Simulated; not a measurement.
# A Si vacancy and N started on a Si site in diamond Si, 63 atoms, charge +1, part 3 of 4

PAW. Earlier steps stand in the parts before.

### 4 Nudged elastic band for the jump

Input file in.yaml:

```yaml
crystal:
  lattice:
    - [10.865579, 0.000000, 0.000000]
    - [0.000000, 10.865579, 0.000000]
    - [0.000000, 0.000000, 10.865579]
  atoms:
    - { symbol: Si, position: [0.999917, 0.999895, 0.000567] }
    - { symbol: Si, position: [0.997528, 0.997579, 0.500472] }
    - { symbol: Si, position: [0.997587, 0.499815, 0.998271] }
    - { symbol: Si, position: [0.999176, 0.499206, 0.499913] }
    - { symbol: Si, position: [0.499763, 0.997595, 0.998214] }
    - { symbol: Si, position: [0.499257, 0.999111, 0.499933] }
    - { symbol: Si, position: [0.499252, 0.499276, 0.999808] }
    - { symbol: Si, position: [0.124271, 0.124278, 0.124843] }
    - { symbol: Si, position: [0.123095, 0.123156, 0.626767] }
    - { symbol: Si, position: [0.123164, 0.626034, 0.123917] }
    - { symbol: Si, position: [0.123778, 0.625061, 0.625632] }
    - { symbol: Si, position: [0.625999, 0.123166, 0.123856] }
    - { symbol: Si, position: [0.624971, 0.123870, 0.625624] }
    - { symbol: Si, position: [0.624982, 0.625046, 0.124475] }
    - { symbol: Si, position: [0.248092, 0.248125, 0.996802] }
    - { symbol: Si, position: [0.246514, 0.246524, 0.495495] }
    - { symbol: Si, position: [0.255543, 0.747029, 0.995931] }
    - { symbol: Si, position: [0.254679, 0.744987, 0.502584] }
    - { symbol: Si, position: [0.747009, 0.255528, 0.995889] }
    - { symbol: Si, position: [0.744940, 0.254684, 0.502561] }
    - { symbol: Si, position: [0.752124, 0.752151, 0.003238] }
    - { symbol: Si, position: [0.736263, 0.736223, 0.532383] }
    - { symbol: Si, position: [0.372823, 0.372878, 0.121222] }
    - { symbol: Si, position: [0.371806, 0.371948, 0.616691] }
    - { symbol: Si, position: [0.375106, 0.871453, 0.126207] }
    - { symbol: Si, position: [0.386974, 0.865006, 0.625805] }
    - { symbol: Si, position: [0.871427, 0.375093, 0.126178] }
    - { symbol: Si, position: [0.864979, 0.386994, 0.625742] }
    - { symbol: Si, position: [0.876096, 0.876099, 0.129553] }
    - { symbol: Si, position: [0.874000, 0.874088, 0.629428] }
    - { symbol: Si, position: [0.248054, 0.996179, 0.248672] }
    - { symbol: Si, position: [0.255530, 0.995264, 0.747782] }
    - { symbol: Si, position: [0.246593, 0.494813, 0.247339] }
    - { symbol: Si, position: [0.254617, 0.501939, 0.745526] }
    - { symbol: Si, position: [0.747058, 0.995254, 0.256222] }
    - { symbol: Si, position: [0.752072, 0.002589, 0.752753] }
    - { symbol: Si, position: [0.744916, 0.501937, 0.255290] }
    - { symbol: Si, position: [0.736273, 0.531778, 0.736974] }
    - { symbol: Si, position: [0.372798, 0.120485, 0.373528] }
    - { symbol: Si, position: [0.375117, 0.125610, 0.872086] }
    - { symbol: Si, position: [0.371901, 0.616114, 0.372657] }
    - { symbol: Si, position: [0.386935, 0.625042, 0.865632] }
    - { symbol: Si, position: [0.871472, 0.125579, 0.375745] }
    - { symbol: Si, position: [0.876052, 0.128829, 0.876759] }
    - { symbol: Si, position: [0.865013, 0.625003, 0.387648] }
    - { symbol: Si, position: [0.874090, 0.628807, 0.874790] }
    - { symbol: Si, position: [0.996158, 0.248051, 0.248655] }
    - { symbol: Si, position: [0.995217, 0.255597, 0.747798] }
    - { symbol: Si, position: [0.995258, 0.747104, 0.256301] }
    - { symbol: Si, position: [0.002491, 0.752156, 0.752776] }
    - { symbol: Si, position: [0.494763, 0.246572, 0.247270] }
    - { symbol: Si, position: [0.501868, 0.254766, 0.745492] }
    - { symbol: Si, position: [0.501869, 0.744910, 0.255366] }
    - { symbol: Si, position: [0.531727, 0.736268, 0.736960] }
    - { symbol: Si, position: [0.120499, 0.372747, 0.373461] }
    - { symbol: Si, position: [0.125563, 0.375174, 0.872141] }
    - { symbol: Si, position: [0.125583, 0.871532, 0.375811] }
    - { symbol: Si, position: [0.128861, 0.876054, 0.876769] }
    - { symbol: Si, position: [0.616228, 0.371820, 0.372433] }
    - { symbol: Si, position: [0.625034, 0.386982, 0.865649] }
    - { symbol: Si, position: [0.625064, 0.864950, 0.387652] }
    - { symbol: Si, position: [0.628780, 0.874094, 0.874759] }
    - { symbol: N, position: [0.654348, 0.654367, 0.655033] }
  symmetry: { detect: false }
kpoints:
  mp_grid: { grid: [1, 1, 1], shift: [0.25, 0.25, 0.25] }
hamiltonian:
  xc: pbesol
total_charge: 1
scf:
  occupations: { method: fermi_dirac, width: 0.01 }
neb:
  images: 5
  f_tol: 0.06
  max_iterations: 90
  relax_end_points: true
  final_atoms:
    - { symbol: Si, position: [0.999917, 0.999895, 0.000567] }
    - { symbol: Si, position: [0.997528, 0.997579, 0.500472] }
    - { symbol: Si, position: [0.997587, 0.499815, 0.998271] }
    - { symbol: Si, position: [0.999176, 0.499206, 0.499913] }
    - { symbol: Si, position: [0.499763, 0.997595, 0.998214] }
    - { symbol: Si, position: [0.499257, 0.999111, 0.499933] }
    - { symbol: Si, position: [0.499252, 0.499276, 0.999808] }
    - { symbol: Si, position: [0.124271, 0.124278, 0.124843] }
    - { symbol: Si, position: [0.123095, 0.123156, 0.626767] }
    - { symbol: Si, position: [0.123164, 0.626034, 0.123917] }
    - { symbol: Si, position: [0.123778, 0.625061, 0.625632] }
    - { symbol: Si, position: [0.625999, 0.123166, 0.123856] }
    - { symbol: Si, position: [0.624971, 0.123870, 0.625624] }
    - { symbol: Si, position: [0.624982, 0.625046, 0.124475] }
    - { symbol: Si, position: [0.248092, 0.248125, 0.996802] }
    - { symbol: Si, position: [0.246514, 0.246524, 0.495495] }
    - { symbol: Si, position: [0.255543, 0.747029, 0.995931] }
    - { symbol: Si, position: [0.254679, 0.744987, 0.502584] }
    - { symbol: Si, position: [0.747009, 0.255528, 0.995889] }
    - { symbol: Si, position: [0.744940, 0.254684, 0.502561] }
    - { symbol: Si, position: [0.752124, 0.752151, 0.003238] }
    - { symbol: Si, position: [0.736263, 0.736223, 0.532383] }
    - { symbol: Si, position: [0.372823, 0.372878, 0.121222] }
    - { symbol: Si, position: [0.371806, 0.371948, 0.616691] }
    - { symbol: Si, position: [0.375106, 0.871453, 0.126207] }
    - { symbol: Si, position: [0.386974, 0.865006, 0.625805] }
    - { symbol: Si, position: [0.871427, 0.375093, 0.126178] }
    - { symbol: Si, position: [0.864979, 0.386994, 0.625742] }
    - { symbol: Si, position: [0.876096, 0.876099, 0.129553] }
    - { symbol: Si, position: [0.874000, 0.874088, 0.629428] }
    - { symbol: Si, position: [0.248054, 0.996179, 0.248672] }
    - { symbol: Si, position: [0.255530, 0.995264, 0.747782] }
    - { symbol: Si, position: [0.246593, 0.494813, 0.247339] }
    - { symbol: Si, position: [0.254617, 0.501939, 0.745526] }
    - { symbol: Si, position: [0.747058, 0.995254, 0.256222] }
    - { symbol: Si, position: [0.752072, 0.002589, 0.752753] }
    - { symbol: Si, position: [0.744916, 0.501937, 0.255290] }
    - { symbol: Si, position: [0.736273, 0.531778, 0.736974] }
    - { symbol: Si, position: [0.372798, 0.120485, 0.373528] }
    - { symbol: Si, position: [0.375117, 0.125610, 0.872086] }
    - { symbol: Si, position: [0.371901, 0.616114, 0.372657] }
    - { symbol: Si, position: [0.386935, 0.625042, 0.865632] }
    - { symbol: Si, position: [0.871472, 0.125579, 0.375745] }
    - { symbol: Si, position: [0.876052, 0.128829, 0.876759] }
    - { symbol: Si, position: [0.865013, 0.625003, 0.387648] }
    - { symbol: Si, position: [0.874090, 0.628807, 0.874790] }
    - { symbol: Si, position: [0.996158, 0.248051, 0.248655] }
    - { symbol: Si, position: [0.995217, 0.255597, 0.747798] }
    - { symbol: Si, position: [0.995258, 0.747104, 0.256301] }
    - { symbol: Si, position: [0.002491, 0.752156, 0.752776] }
    - { symbol: Si, position: [0.494763, 0.246572, 0.247270] }
    - { symbol: Si, position: [0.501868, 0.254766, 0.745492] }
    - { symbol: Si, position: [0.501869, 0.744910, 0.255366] }
    - { symbol: Si, position: [0.531727, 0.736268, 0.736960] }
    - { symbol: Si, position: [0.120499, 0.372747, 0.373461] }
    - { symbol: Si, position: [0.125563, 0.375174, 0.872141] }
    - { symbol: Si, position: [0.125583, 0.871532, 0.375811] }
    - { symbol: Si, position: [0.128861, 0.876054, 0.876769] }
    - { symbol: Si, position: [0.616228, 0.371820, 0.372433] }
    - { symbol: Si, position: [0.625034, 0.386982, 0.865649] }
    - { symbol: Si, position: [0.625064, 0.864950, 0.387652] }
    - { symbol: Si, position: [0.628780, 0.874094, 0.874759] }
    - { symbol: N, position: [0.500000, 0.500000, 0.500000] }
```

Run with:

```
$ dft run in.yaml --threads 4 --pin off --max-ram 61750MiB --runs-dir r --events-out ev --progress --plain --backend cuda --devices 0, --max-vram 37GiB
```

The program printed:

```text
Pseudopotentials: kind: paw
Functional definition: PBEsol
  exchange = pbesol_x
  correlation = pbesol_c
parallel-image band execution: 3 concurrent image workers
NEB image 0
Crystal: 63 atoms, lattice volume = 1282.799 Å³
Basis set: ecut = 420 eV, 25173 PW (Γ), exchange–correlation on 150×150×150 points (8 copies of the dense FFT grid, shifted against one another)
Bands: 189, of which v1, the nominal top of the filled ones, is band 126 counted from 1 (125 counted from 0)
Symmetry: 1 space group operations
k-points: 1
Non-local potential: Si, projectors of the file, l = 0: 2, l = 1: 2, l = 2: 2
Non-local potential: N, projectors of the file, l = 0: 2, l = 1: 2, l = 2: 1
PAW form: soft (Blöchl's): semilocal exchange-correlation on the pseudo side does not see the compensation charge
PAW frozen core: Si, regenerated for the run's functional, and the local potential with it (the file was generated under x = pbe(κ = 0.804, μ = 0.2195149727645171), c = pbe(β = 0.06672455060314922))
PAW frozen core: N, regenerated for the run's functional, and the local potential with it (the file was generated under x = pbe(κ = 0.804, μ = 0.2195149727645171), c = pbe(β = 0.06672455060314922))
PAW one-centre angular grid: Si, 110 points (default); XC on 64 Gauss nodes
PAW one-centre angular grid: N, 110 points (default); XC on 64 Gauss nodes
Initial density: superposition of atomic densities (neutral atoms scaled as one to the charged cell's electrons: chi_scale 0, normalization atom), corrected by the library's trained network
Initial wavefunctions: pseudopotential atomic-orbital guess
Functional: x = pbesol(κ = 0.804, μ = 0.12345679012345678), c = pbesol(β = 0.046)
SCF iter   1: F=—  HF=-38914.902623 eV  |F-HF|=—  |Δ(HF+E_count)|=         —  Δρ=5.31e-3  dr2=1.43e0  ethr=1.77e-3  ⟨swp⟩=7.0  Hψ=956  notcnv=0  defer=10
preconditioner: auto → Resta (q_TF=auto, 2.080 Å⁻¹)  ε∞=5.5  [insulator: Δε(μ)=1.170 eV  Ē_g=7.789 eV  σ=0.010 eV  W_gap=1.00  n_scr=178 (ndim 8)  ℏωp=16.5 eV  f_vac=0.000  D(μ)=0.00/eV (n_scr^D=0)  ε∞_Penn≈5.5]
SCF iter   2: F=—  HF=-38914.663193 eV  |F-HF|=—  |Δ(HF+E_count)|=   2.39e-1  Δρ=2.66e-3  dr2=1.77e-1  ethr=5.66e-4  ⟨swp⟩=3.0  Hψ=238  notcnv=0  defer=42
[... 5 lines of SCF cycles left out ...]
SCF iter   8: F=—  HF=-38914.618628 eV  |F-HF|=—  |Δ(HF+E_count)|=   1.38e-6  Δρ=3.79e-6  dr2=4.97e-7  ethr=1.49e-9  ⟨swp⟩=2.0  Hψ=261  notcnv=0  defer=54
SCF iter   9: F=-38914.618628 eV  HF=-38914.618628 eV  |F-HF|=6.75e-9  |Δ(HF+E_count)|=   2.35e-7  Δρ=1.40e-6  dr2=7.15e-8  ethr=3.97e-11  ⟨swp⟩=5.0  Hψ=572  notcnv=0
SCF 1 converged in 9 iterations: F = -38914.618628 eV  dr2 = 7.15e-8
NSCF: frozen V_eff on 1 k-points
NEB image 6
[... 8 lines left out ...]
SCF 2 converged in 7 iterations: F = -38911.530176 eV  dr2 = 2.71e-8
NSCF: frozen V_eff on 1 k-points
NEB end point (image 0): max|allowed force component| = 1.014e-2 eV/Å (the criterion of neb.relax_end_points is 1.200e-2)
NEB end point (image 6): max|allowed force component| = 1.603e0 eV/Å (the criterion of neb.relax_end_points is 1.200e-2)
NEB image 0, for its relaxation
[... 2 lines left out ...]
[... from here the SCF cycle lines were not kept, up to the last twenty ...]
[... 1 line left out ...]
NEB image 0
NSCF: frozen V_eff on 1 k-points
NEB end point (image 0): relaxed in 2 SCF iterations, 0.000000 eV lower, largest move of an atom 0.000 Å; not tested for a saddle point
NEB image 6, for its relaxation
[... 1 line left out ...]
NEB image 6, for its relaxation
[... 1 line left out ...]
NEB image 6, for its relaxation
[... 1 line left out ...]
NEB image 6, for its relaxation
[... 1 line left out ...]
NEB image 6, for its relaxation
[... 1 line left out ...]
NEB image 6, for its relaxation
[... 1 line left out ...]
NEB image 6, for its relaxation
[... 1 line left out ...]
NEB image 6, for its relaxation
[... 1 line left out ...]
NEB image 6
NSCF: frozen V_eff on 1 k-points
NEB end point (image 6): relaxed in 58 SCF iterations, 3.088614 eV lower, largest move of an atom 0.567 Å; not tested for a saddle point
NEB image 1
[... 1 line left out ...]
NEB image 2
[... 1 line left out ...]
NEB image 3
[... 1 line left out ...]
NEB image 4
[... 1 line left out ...]
NEB image 5
[... from here on, the SCF cycles and remarks between the steps are left out, and one step in 2 is shown ...]
NEB iter   1: max|band force component| = 1.167e0 eV/Å  barrier→ = 5.2589 eV  barrier← = 5.2590 eV  Δτ_max = 0.2000 Å  (55 SCF iters)
NEB iter   2: max|band force component| = 6.798e-1 eV/Å  barrier→ = 4.4598 eV  barrier← = 4.4599 eV  Δτ_max = 0.1384 Å  (34 SCF iters)
NEB iter   4: max|band force component| = 1.352e-1 eV/Å  barrier→ = 4.3484 eV  barrier← = 4.3486 eV  CI = image 3  Δτ_max = 0.2000 Å  (32 SCF iters)
NEB iter   6: max|band force component| = 5.716e-1 eV/Å  barrier→ = 4.1447 eV  barrier← = 4.1449 eV  CI = image 3  Δτ_max = 0.1993 Å  (30 SCF iters)
NEB iter   8: max|band force component| = 2.331e0 eV/Å  barrier→ = 3.6206 eV  barrier← = 3.6208 eV  CI = image 3  Δτ_max = 0.1010 Å  (36 SCF iters)
NEB iter  10: max|band force component| = 5.852e-1 eV/Å  barrier→ = 3.3750 eV  barrier← = 3.3751 eV  CI = image 3  Δτ_max = 0.2000 Å  (35 SCF iters)
NEB iter  12: max|band force component| = 5.671e-1 eV/Å  barrier→ = 3.1019 eV  barrier← = 3.1020 eV  CI = image 3  Δτ_max = 0.0504 Å  (32 SCF iters)
NEB iter  14: max|band force component| = 1.608e-1 eV/Å  barrier→ = 3.0737 eV  barrier← = 3.0739 eV  CI = image 3  Δτ_max = 0.2000 Å  (32 SCF iters)
NEB iter  16: max|band force component| = 1.446e-1 eV/Å  barrier→ = 3.0526 eV  barrier← = 3.0528 eV  CI = image 3  Δτ_max = 0.0257 Å  (30 SCF iters)
NEB iter  18: max|band force component| = 2.734e-1 eV/Å  barrier→ = 3.0503 eV  barrier← = 3.0505 eV  CI = image 3  Δτ_max = 0.0996 Å  (31 SCF iters)
NEB iter  20: max|band force component| = 1.755e-1 eV/Å  barrier→ = 3.0502 eV  barrier← = 3.0503 eV  CI = image 3  Δτ_max = 0.0545 Å  (29 SCF iters)
NEB iter  21: max|band force component| = 4.450e-2 eV/Å  barrier→ = 3.0502 eV  barrier← = 3.0503 eV  CI = image 3  Δτ_max = 0.0000 Å  (317 SCF iters)
SCF converged after 6 iterations
Free energy (F): -38911.568460 eV
Harris-Foulkes:  -38911.568460 eV  (|F-HF|=7.28e-12)
Internal energy: -38911.568460 eV  (E = F + TS)
E sigma→0 (E₀):  -38911.568460 eV
Fermi energy:    5.772050 eV
--- Per-component energies (eV) ---
  E_band       = 204.902775
  E_kinetic    = 2583.250802
  E_local      = -2104.662405  (includes V_loc(G=0)·N_el)
  E_nonlocal   = 1650.395793
  E_hartree    = 595.495211
  E_xc         = -3426.161586
  E_vxc        = -2948.770251  (∫ρ·V_xc dr)
  E_paw        = -31050.770649  (= ΣΔE_a)
  E_vpaw       = -166.302079  (= ΣTr[D̂ρ^β])
  E_aug_tail   = 0.000464  (compensation charges beyond the density's cutoff)
  E_ewald      = -7161.100950
  E_core_change = 1.984860  (= ΣΔE_core)
  E_smearing   = -0.000000  (= −TS)
  E_closure    = 0.000000  (closes the sum)
  E_deformation_potential = 12.247712  (in the stress; not in F)
  Σ components = -38911.568460   (vs F -38911.568460, Δ=0.00e0)
--- Forces (eV/Å), atoms counted from 1 ---
  atom   1  Si     0.00014829    -0.00000042     0.00008266
  atom   2  Si    -0.00022393    -0.00022264     0.00019569
[... 15 atoms left out ...]
  atom  18  Si    -0.00101425     0.00052774    -0.00013103
[... 1 atom left out ...]
  atom  20  Si    -0.00007925    -0.00015323    -0.00020737
[... 1 atom left out ...]
  atom  22  Si     0.00024520     0.00020860     0.00018310
[... 1 atom left out ...]
  atom  24  Si    -0.00025360    -0.00126063    -0.00080906
[... 1 atom left out ...]
  atom  26  Si    -0.00031359     0.00070954     0.00050950
[... 5 atoms left out ...]
  atom  32  Si     0.00018449    -0.00046672    -0.00048779
[... 5 atoms left out ...]
  atom  38  Si     0.00024394     0.00051299    -0.00092932
[... 2 atoms left out ...]
  atom  41  Si     0.00146125    -0.00064706     0.00022458
  atom  42  Si    -0.00020698    -0.00011601    -0.00028924
[... 11 atoms left out ...]
  atom  54  Si     0.00039766    -0.00042476    -0.00014561
[... 4 atoms left out ...]
  atom  59  Si    -0.00028904    -0.00071157    -0.00008766
[... 3 atoms left out ...]
  atom  63  N     -0.00063525     0.00170870     0.00040002
  max |Σ_I F_I| component: 5.13e-7 eV/Å
--- Band table (eV) ---
[... 1 line left out ...]
--- NEB band (7 images, 21 band iterations, 980 SCF iterations, 60 more in tests of the images' electronic states and relaxations of end points) ---
  forward barrier  = 3.050168 eV
  backward barrier = 3.050330 eV
  lagrangian_above_aufbau_ev (what the smearing adds, to first order; not taken off the barriers): saddle image -0.000000 eV, end points -0.000000 and -0.000000 eV
  climbing image's point = a first-order saddle point (lowest curvatures found: -2.27 and 0.79 eV/Å²)
  energies are F+E_penalty+E_count in eV, relative to image 0
  image     s (Å)  Δ vs image 0  max|band force component| (eV/Å)
      0    0.0000      0.000000                                 —
      1    1.1626      1.504329                          6.789e-4
      2    2.3252      1.988757                          6.392e-4
  *   3    3.4878      3.050168                          1.547e-3
      4    4.6523      1.989676                          4.450e-2
      5    5.8171      1.495671                          2.489e-2
      6    6.9819     -0.000162                                 —
  saddle-point geometry (image 3):
  cell:  # Å, volume = 1282.7990 Å³
    - [10.865579, 0.0, 0.0]
    - [0.0, 10.865579, 0.0]
    - [0.0, 0.0, 10.865579]
  atoms:
    - { symbol: Si, position: [0.9985779669286395, 0.9998131498853847, 0.0010620992831892324] }
    - { symbol: Si, position: [0.9979102542645204, 0.9981751206019465, 0.5003602529432486] }
[... 17 atoms left out ...]
    - { symbol: Si, position: [0.7473582534454571, 0.2493359011400617, 0.5030416868491965] }
[... 1 atom left out ...]
    - { symbol: Si, position: [0.7389889196380405, 0.7442946988192355, 0.5058187922574651] }
[... 1 atom left out ...]
    - { symbol: Si, position: [0.37990735671286013, 0.38519659837836207, 0.6197050399579368] }
[... 13 atoms left out ...]
    - { symbol: Si, position: [0.7652739396254308, 0.4952150335632453, 0.7635190756478188] }
[... 2 atoms left out ...]
    - { symbol: Si, position: [0.4104419554593273, 0.6365034228634536, 0.42884488971516643] }
    - { symbol: Si, position: [0.37692880110080584, 0.6221591596380132, 0.8655217857267944] }
[... 11 atoms left out ...]
    - { symbol: Si, position: [0.4877166213074276, 0.7137602102805584, 0.6966689315681389] }
[... 4 atoms left out ...]
    - { symbol: Si, position: [0.6289405464171837, 0.3589714234525553, 0.36205791768717416] }
[... 3 atoms left out ...]
    - { symbol: N, position: [0.5078412884080774, 0.6163983748507851, 0.5627459885139278] }
```

Wall time 4.1 min (1 × data-centre GPU with 4 threads, shared host); peak host memory 2 GiB.

The converged band, image by image:

| image | path (Å) | energy (eV) | N63: x | y | z (Å) |
| --- | --- | --- | --- | --- | --- |
| 0 | 0.00 | 0.000 | 7.110 | 7.110 | 7.117 |
| 1 | 1.16 | 1.504 | 6.652 | 7.166 | 6.663 |
| 2 | 2.33 | 1.989 | 6.084 | 7.359 | 6.106 |
| 3 | 3.49 | 3.050 | 5.518 | 6.698 | 6.115 |
| 4 | 4.65 | 1.990 | 4.859 | 6.128 | 6.124 |
| 5 | 5.82 | 1.496 | 5.051 | 5.558 | 5.564 |
| 6 | 6.98 | 0.000 | 5.103 | 5.103 | 5.110 |

At the highest image the nearest atoms to N63 are Si54 at 1.81 Å, Si41 at 1.81 Å, Si22 at 2.94 Å, Si24 at 2.94 Å, Si26 at 3.32 Å.

The barrier read from these images is 3.05 eV, at the single k point (¼, ¼, ¼) in a cell of 63 atoms.

(Part 3 of 4 ends here.)
